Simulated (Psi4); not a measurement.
# C2H5FSn (SMILES C[CH2][Sn][F]): a chain of runs, part 3 of 3

Psi4 1.11. The steps go on from the part before.

**5. The energy at MP2/def2-QZVPP (density fitting, core potential, density fitting for correlation) (run 10)**

Input file job.inp:

```
memory 5.5 GB

molecule {
  C     -0.245508     0.870848    -0.253010
  C      0.148089    -0.280737     0.662834
  Sn     1.580465    -1.697958    -0.192821
  F      0.873774    -1.505299    -2.004746
  H     -0.584436     0.504966    -1.223809
  H     -1.047739     1.477660     0.178403
  H      0.597007     1.542396    -0.440558
  H     -0.730676    -0.894185     0.910030
  H      0.540426     0.074955     1.622144
  units angstrom
  symmetry c1
}

set scf_type df
set num_frozen_docc 7

energy("mp2/def2-QZVPP")
print_variables()
```

On the command line:

```sh
$ psi4 -i job.inp -o job.out -n 2
```

job.out (excerpt; [...] marks lines left out):

```text
[...]
    !!!  WARNING: ECP capability is in beta. Please check occupations closely.  !!!
[...]
  Running in c1 symmetry.
[...]
  Nuclear repulsion =  188.226960573388482
[...]
  Multiplicity = 1
[...]
  Nalpha       = 24
  Nbeta        = 24
[...]
    Number of basis functions: 403
[...]
   @DF-RHF iter   1:  -391.25563366701380   -1.79593e+00   1.95494e-03 ADIIS/DIIS
[...]
   @DF-RHF iter  13:  -391.54959036738666   -1.40005e-10   7.69263e-09 DIIS
[...]
  @DF-RHF Final Energy:  -391.54959036738666
   => Energetics <=
    Nuclear Repulsion Energy =            188.2269605733884816
    One-Electron Energy =                -996.7873805800848004
    Two-Electron Energy =                 417.0108296393096339
    Total Energy =                       -391.5495903673866565
[...]
```

Run time: 18 s. Hardware: 2 threads of Intel Xeon Platinum 8259CL at 2.50GHz (Skylake/Cascade Lake), shared host; peak memory 1.6 GiB.

**6. The series**

| run | level | geom maxiter | max force g convergence | energy (Eh) | dipole moment (D) | HOMO energy (eV) | LUMO energy (eV) | wall time |
| --- | --- | --- | --- | --- | --- | --- | --- | --- |
| 1 | PBE-D4/def2-SVP (density fitting, core potential) | 60 | 0.0005 | -393.043188 | 2.42 | -5.25 | -3.17 | 59 s |
| 2 | PBE0-D4/def2-TZVP (density fitting, core potential) | 50 | 0.0002 | -393.286595 | 2.70 | -6.39 | -2.51 | 1.8 min |
| 3 | PBE0-D4/def2-TZVP (density fitting, core potential) | – | – | -393.286595 | 2.70 | – | – | 13 min |
| 4 | PBE-D4/def2-TZVPP (density fitting, core potential) | – | – | -393.271593 | 2.52 | -5.34 | -3.23 | 28 s |
| 5 | r2SCAN-D4/def2-TZVPP (density fitting, core potential) | – | – | -393.463021 | 2.59 | -5.57 | -3.13 | 82 s |
| 6 | B3LYP-D4/def2-TZVPP (density fitting, core potential) | – | – | -393.566596 | 2.72 | -6.22 | -2.79 | 26 s |
| 7 | PBE0-D4/def2-TZVPP (density fitting, core potential) | – | – | -393.288219 | 2.70 | -6.39 | -2.51 | 26 s |
| 8 | wB97M-V/def2-TZVPP (density fitting, core potential) | – | – | -393.352615 | 2.71 | -8.52 | -0.80 | 92 s |
| 9 | CCSD(T)/def2-TZVPP (density fitting, core potential, density fitting for correlation) | – | – | -392.503034 | – | -8.67 | 0.15 | 11 min |
| 10 | MP2/def2-QZVPP (density fitting, core potential, density fitting for correlation) | – | – | -392.725149 | – | -8.68 | 0.09 | 18 s |

**7. Results**

What follows sums up all 3 parts.

```
                                                           quantity          value
                               run 10, MP2/def2-QZVPP: total energy  -392.72515 Eh
        run 10, MP2/def2-QZVPP: HOMO energy (Hartree–Fock orbitals)       -8.68 eV
        run 10, MP2/def2-QZVPP: LUMO energy (Hartree–Fock orbitals)        0.09 eV
      run 10, MP2/def2-QZVPP: HOMO–LUMO gap (Hartree–Fock orbitals)        8.77 eV
run 10, MP2/def2-QZVPP: correlation energy (7 core orbitals frozen)    -1175.6 mEh
```

Over runs 3, 4, 5, 6, 7, 8 the dipole moment (its size) runs from 2.52 D (PBE-D4/def2-TZVPP) to 2.72 D (B3LYP-D4/def2-TZVPP). Over runs 4, 5, 6, 7, 8 the HOMO–LUMO gap runs from 2.11 eV (PBE-D4/def2-TZVPP) to 7.71 eV (wB97M-V/def2-TZVPP). Totals of different functionals can't be ranked against each other. All runs together took 32 min, the longest 13 min.
